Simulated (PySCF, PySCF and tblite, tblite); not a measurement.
**C₅H₇NSe: a path driven as rotation about a bond, and NMR exchange**

How fast is rotation about a bond in C₅H₇NSe (`C#CC(=[Se])N(C)C`), and when do the exchanging lines merge?

Computed with tblite 0.8.0 (tight binding) and PySCF 2.14.0 (DFT, with response routines of our own); each step states its level. Atoms count from 0 throughout.

## 1. The molecule as given

14 atoms, charge 0, multiplicity 1; geometry from: force field or distance geometry start.

Bonds of the start (Å): C0–C1 1.22, C0–H7 1.07, C1–C2 1.43, C2–N4 1.45, C2–Se3 1.71, C5–H10 1.12, C5–H8 1.12, C5–H9 1.09, C6–H11 1.11, C6–H12 1.11, C6–H13 1.13, N4–C5 1.45, N4–C6 1.46.

## 2. GFN2-xTB relaxation, start minimum

Job settings and geometry (Å):

```
{"job": {"xc": "GFN2-xTB", "basis": "xTB", "kind": "relax"}, "charge": 0, "multiplicity": 1}
C      2.935600    -0.621400     0.114900
C      1.800400    -0.440400     0.524800
C      0.487100    -0.225800     1.045700
Se     0.001500    -0.268100     2.687600
N     -0.521600     0.068700     0.052300
C     -1.207300    -0.974900    -0.686100
C     -0.786700     1.484700    -0.175300
H      3.934600    -0.774300    -0.249200
H     -0.443300    -1.600400    -1.215000
H     -1.889300    -0.610000    -1.455800
H     -1.832500    -1.611400    -0.006900
H     -1.694800     1.594200    -0.805200
H      0.094000     1.948800    -0.662300
H     -0.878400     2.029900     0.808600
```

Launch:

```console
OMP_NUM_THREADS=1 python ens_run.py task.json out
```

This one command runs the whole study; its stages follow in the order run.

Log:

```text
step      E/eV     max force
  0    -551.08946    3.312
  1    -551.26538    1.506
  2    -551.26657    3.637
  3    -551.33853    0.596
  4    -551.36014    0.748
  5    -551.39044    0.837
  6    -551.40506    0.421
  7    -551.41714    0.400
  8    -551.42749    0.510
  9    -551.43803    0.475
 10    -551.44838    0.276
 11    -551.45963    0.404
 12    -551.47263    0.491
 13    -551.48819    0.492
 14    -551.50686    0.400
 15    -551.52888    0.312
 16    -551.55333    0.405
 17    -551.57496    0.397
 18    -551.59325    0.414
 19    -551.61778    0.437
 20    -551.64944    0.449
 21    -551.68496    0.453
 22    -551.71973    0.832
 23    -551.76480    0.961
 24    -551.83149    0.567
 25    -551.89824    0.686
 26    -551.94613    0.468
 27    -551.97322    0.726
 28    -552.00888    0.540
 29    -552.03347    0.512
 30    -552.05498    0.499
 31    -552.07957    0.603
 32    -552.11049    0.443
 33    -552.14417    0.495
 34    -552.17657    0.925
 35    -552.19736    1.232
 36    -552.22542    1.041
 37    -552.24946    0.581
 38    -552.27934    0.413
 39    -552.30574    0.464
 40    -552.32215    0.872
 41    -552.33993    0.330
 42    -552.35492    0.335
 43    -552.37658    0.741
 44    -552.38370    0.327
 45    -552.39447    0.305
 46    -552.40266    0.207
 47    -552.40663    0.184
 48    -552.41068    0.159
 49    -552.41297    0.612
 50    -552.41491    0.195
 51    -552.41720    0.144
 52    -552.42013    0.129
 53    -552.42247    0.118
 54    -552.42550    0.108
 55    -552.42877    0.119
 56    -552.43146    0.151
 57    -552.43316    0.138
 58    -552.43440    0.091
 59    -552.43561    0.090
 60    -552.43711    0.116
 61    -552.43860    0.119
 62    -552.43981    0.086
 63    -552.44074    0.072
 64    -552.44162    0.090
 65    -552.44265    0.121
 66    -552.44363    0.096
 67    -552.44437    0.098
 68    -552.44495    0.057
 69    -552.44556    0.081
 70    -552.44625    0.079
 71    -552.44685    0.069
 72    -552.44721    0.041
 73    -552.44738    0.029
 74    -552.44748    0.021
 75    -552.44757    0.026
 76    -552.44764    0.029
 77    -552.44771    0.035
 78    -552.44780    0.027
 79    -552.44788    0.028
 80    -552.44795    0.028
 81    -552.44804    0.032
 82    -552.44814    0.031
 83    -552.44826    0.029
 84    -552.44839    0.031
 85    -552.44850    0.030
 86    -552.44860    0.031
 87    -552.44872    0.042
 88    -552.44890    0.062
 89    -552.44916    0.083
 90    -552.44952    0.089
 91    -552.44994    0.066
 92    -552.45042    0.082
 93    -552.45102    0.084
 94    -552.45173    0.085
 95    -552.45250    0.096
 96    -552.45311    0.062
 97    -552.45345    0.029
 98    -552.45226    0.176
 99    -552.45374    0.031
100    -552.45387    0.028
101    -552.45424    0.055
102    -552.45439    0.021
103    -552.45447    0.014
104    -552.45453    0.013
105    -552.45454    0.012
106    -552.45456    0.010
107    -552.45458    0.016
108    -552.45460    0.020
109    -552.45462    0.017
110    -552.45463    0.009
111    -552.45465    0.007
112    -552.45465    0.007
113    -552.45466    0.005
114    -552.45466    0.007
115    -552.45467    0.005
116    -552.45467    0.005
117    -552.45468    0.007
118    -552.45468    0.007
119    -552.45469    0.009
120    -552.45471    0.011
121    -552.45473    0.012
122    -552.45474    0.011
123    -552.45476    0.011
124    -552.45477    0.011
125    -552.45479    0.010
126    -552.45481    0.014
127    -552.45484    0.018
128    -552.45486    0.018
129    -552.45489    0.015
130    -552.45493    0.017
131    -552.45501    0.028
132    -552.45512    0.039
133    -552.45528    0.041
134    -552.45544    0.037
135    -552.45554    0.023
136    -552.45552    0.073
137    -552.45568    0.022
138    -552.45576    0.016
139    -552.45600    0.031
140    -552.45605    0.014
141    -552.45609    0.017
142    -552.45611    0.011
143    -552.45614    0.013
144    -552.45617    0.009
145    -552.45618    0.012
146    -552.45620    0.009
147    -552.45621    0.007
148    -552.45622    0.011
149    -552.45623    0.006
150    -552.45623    0.007
151    -552.45623    0.004
152    -552.45624    0.004
153    -552.45624    0.003
154    -552.45624    0.003
```

The energy fell by 1.367 eV, and the atoms moved 1.15 Å (root mean square).

## 3. Relaxed scan, rotation

Job settings and geometry (Å):

```
{"job": {"xc": "GFN2-xTB", "basis": "xTB", "coordinate": [["t", [1, 2, 4, 5], 0.25], ["t", [1, 2, 4, 6], 0.25], ["t", [3, 2, 4, 5], 0.25], ["t", [3, 2, 4, 6], 0.25]], "kind": "drive"}, "charge": 0, "multiplicity": 1}
C      2.593282    -1.536739     0.353639
C      1.692383    -0.750437     0.491601
C      0.722970     0.230505     0.781439
Se     1.092454     1.316201     2.185415
N     -0.373783     0.293856     0.023432
C     -0.603284    -0.603709    -1.080887
C     -1.418145     1.258357     0.237842
H      3.369845    -2.229420     0.218025
H      0.226464    -1.299886    -1.182378
H     -0.708265    -0.033763    -2.008040
H     -1.525613    -1.167397    -0.916747
H     -2.362786     0.748072     0.439379
H     -1.538499     1.881961    -0.650930
H     -1.167703     1.891926     1.086044
```

Log:

```text
point  coordinate     E/eV
  0     14.400     -552.41929
  1     28.700     -552.30801
  2     43.000     -552.12329
  3     58.000     -551.89250
  4     73.800     -551.69553
  5     90.100     -551.61885
  6    106.200     -551.69613
  7    122.000     -551.89298
  8    137.000     -552.12393
  9    151.400     -552.31040
 10    165.700     -552.42259
 11    179.900     -552.45351
```

The highest point is number 5, 18.5 kcal/mol above the first.

## 4. Nudged elastic band, leg 1

Changed since step 3:

```diff
@@ -1,2 +1,2 @@
-{"job": {"xc": "GFN2-xTB", "basis": "xTB", "coordinate": [["t", [1, 2, 4, 5], 0.25], ["t", [1, 2, 4, 6], 0.25], ["t", [3, 2, 4, 5], 0.25], ["t", [3, 2, 4, 6], 0.25]], "kind": "drive"}, "charge": 0, "multiplicity": 1}
+{"job": {"xc": "GFN2-xTB", "basis": "xTB", "kind": "neb"}, "charge": 0, "multiplicity": 1}
 C      2.593282    -1.536739     0.353639
```

Log:

```text
image   E - E0 / eV
  0       0.0000
  1       0.1437
  2       0.5361
  3       0.8365
  4       0.5047
  5       0.1056
  6       0.0001
```

The highest point is number 3, 19.3 kcal/mol above the first.

## 5. Saddle search, leg 1

Job settings and geometry (Å):

```
{"job": {"xc": "GFN2-xTB", "basis": "xTB", "kind": "saddle"}, "charge": 0, "multiplicity": 1}
C      3.043453    -0.688203     0.492130
C      1.853017    -0.527704     0.600940
C      0.475339    -0.362169     0.760560
Se    -0.297839    -0.807433     2.318654
N     -0.199747     0.160660    -0.362656
C     -1.171050    -0.773970    -0.897803
C     -0.779043     1.461797    -0.087084
H      4.079776    -0.823886     0.390667
H     -0.666400    -1.709838    -1.136196
H     -1.586582    -0.352922    -1.811753
H     -1.989865    -0.979419    -0.192486
H     -1.600485     1.407312     0.642501
H     -1.157601     1.876029    -1.020237
H     -0.002973     2.119746     0.302763
```

Log:

```text
step      E/eV     max force
  0    -551.61979   0.0246
  1    -551.62026   0.0329
  2    -551.62030   0.0028
lowest wavenumbers (cm-1): -120.0 109.2 151.1 171.9 211.0 225.8
```

Point group Cs; 1 imaginary mode, 120i cm⁻¹, carried by C6, C5, C1. Steps downhill from it reached both ends.

## 6. Saddle search, other pyramid

Job settings and geometry (Å):

```
{"job": {"xc": "GFN2-xTB", "basis": "xTB", "kind": "saddle"}, "charge": 0, "multiplicity": 1}
C      3.044639    -0.699401     0.500540
C      1.853713    -0.532709     0.596507
C      0.477269    -0.358047     0.755373
Se    -0.294964    -0.799666     2.315346
N     -0.199075     0.167707    -0.365796
C      0.249100     1.509527    -0.687113
C     -0.130331    -0.725969    -1.506531
H      4.080818    -0.840352     0.405916
H      0.126277     2.143310     0.190773
H     -0.372064     1.897328    -1.492746
H      1.302971     1.535626    -1.001465
H      0.896786    -0.851297    -1.879734
H     -0.750745    -0.317891    -2.302587
H     -0.522432    -1.700457    -1.216816
```

Log:

```text
step      E/eV     max force
  0    -551.56576   0.7187
  1    -551.61554   0.1214
  2    -551.61715   0.0239
  3    -551.61720   0.0051
  4    -551.61721   0.0014
lowest wavenumbers (cm-1): -112.1 102.9 143.4 180.8 210.8 221.1
```

Point group Cs; 1 imaginary mode, 112i cm⁻¹, carried by C5, C6, C1. Steps downhill from it reached both ends.

## 7. Shieldings, start: PBE0/pcSseg-1 in dimethylsulfoxide

Job settings and geometry (Å):

```
{"job": {"kind": "nmr", "xc": "PBE0", "basis": "pcSseg-1", "solvent": "dimethylsulfoxide", "pop": false}, "charge": 0, "multiplicity": 1}
C      2.593282    -1.536739     0.353639
C      1.692383    -0.750437     0.491601
C      0.722970     0.230505     0.781439
Se     1.092454     1.316201     2.185415
N     -0.373783     0.293856     0.023432
C     -0.603284    -0.603709    -1.080887
C     -1.418145     1.258357     0.237842
H      3.369845    -2.229420     0.218025
H      0.226464    -1.299886    -1.182378
H     -0.708265    -0.033763    -2.008040
H     -1.525613    -1.167397    -0.916747
H     -2.362786     0.748072     0.439379
H     -1.538499     1.881961    -0.650930
H     -1.167703     1.891926     1.086044
```

Log:

```text
coarse grid: 55656 points
cycle   1  E = -2650.0522914120  dE =  1.670e-02  |g| = 7.330e-01  |ddm| = 3.722e+00
cycle   2  E = -2649.9956306744  dE =  5.666e-02  |g| = 6.981e-01  |ddm| = 1.184e+00
cycle   3  E = -2650.0771342741  dE = -8.150e-02  |g| = 3.690e-01  |ddm| = 9.987e-01
cycle   4  E = -2650.1080644151  dE = -3.093e-02  |g| = 7.132e-02  |ddm| = 3.748e-01
cycle   5  E = -2650.1089242311  dE = -8.598e-04  |g| = 3.070e-02  |ddm| = 6.120e-02
cycle   6  E = -2650.1091263226  dE = -2.021e-04  |g| = 8.091e-03  |ddm| = 2.744e-02
cycle   7  E = -2650.1091399915  dE = -1.367e-05  |g| = 2.838e-03  |ddm| = 9.871e-03
cycle   8  E = -2650.1091417131  dE = -1.722e-06  |g| = 7.757e-04  |ddm| = 2.751e-03
final grid: 117712 points
cycle   9  E = -2650.1092574073  dE =  7.604e-08  |g| = 1.177e-03  |ddm| = 4.697e-03
cycle  10  E = -2650.1092570096  dE =  3.977e-07  |g| = 1.799e-03  |ddm| = 3.214e-03
cycle  11  E = -2650.1092577116  dE = -7.019e-07  |g| = 2.103e-04  |ddm| = 1.853e-03
cycle  12  E = -2650.1092577225  dE = -1.100e-08  |g| = 3.378e-05  |ddm| = 1.943e-04
cycle  13  E = -2650.1092577228  dE = -2.647e-10  |g| = 9.945e-06  |ddm| = 3.655e-05
converged SCF energy = -2650.1092577228

GIAO shielding tensors (ppm)
atom      isotropic    diamagn.    paramagn.     s11        s22        s33       span
  0 C       72.641     256.305    -183.664     15.473     48.014    154.435    138.962
  1 C      105.822     253.354    -147.532     -6.745     14.667    309.544    316.289
  2 C      -10.012     247.912    -257.924   -155.768     15.714    110.019    265.787
  3 Se    1025.586    2997.499   -1971.912    205.024   1210.942   1660.793   1455.769
  4 N       66.298     329.856    -263.558    -99.424    106.329    191.989    291.413
  5 C      141.728     247.248    -105.521    118.594    122.612    183.976     65.382
  6 C      145.267     245.086     -99.819    120.094    135.720    179.989     59.895
  7 H       26.605      33.093      -6.488     22.792     23.798     33.225     10.432
  8 H       26.946      29.798      -2.852     21.427     29.274     30.137      8.709
  9 H       28.321      29.138      -0.817     24.478     25.937     34.548     10.070
 10 H       28.321      29.141      -0.819     24.484     25.929     34.551     10.067
 11 H       28.566      28.054       0.512     24.349     26.352     34.997     10.649
 12 H       28.570      28.054       0.516     24.353     26.350     35.007     10.655
 13 H       25.955      28.550      -2.595     18.676     28.305     30.886     12.210
```

Run time: 19 s. Hardware: 1 thread of AMD EPYC 7B13, shared host; peak memory 0.91 GiB.

Key values: HOMO -6.08 eV, LUMO -1.99 eV; dipole 7.24 D.

[end of part 1 of 2]
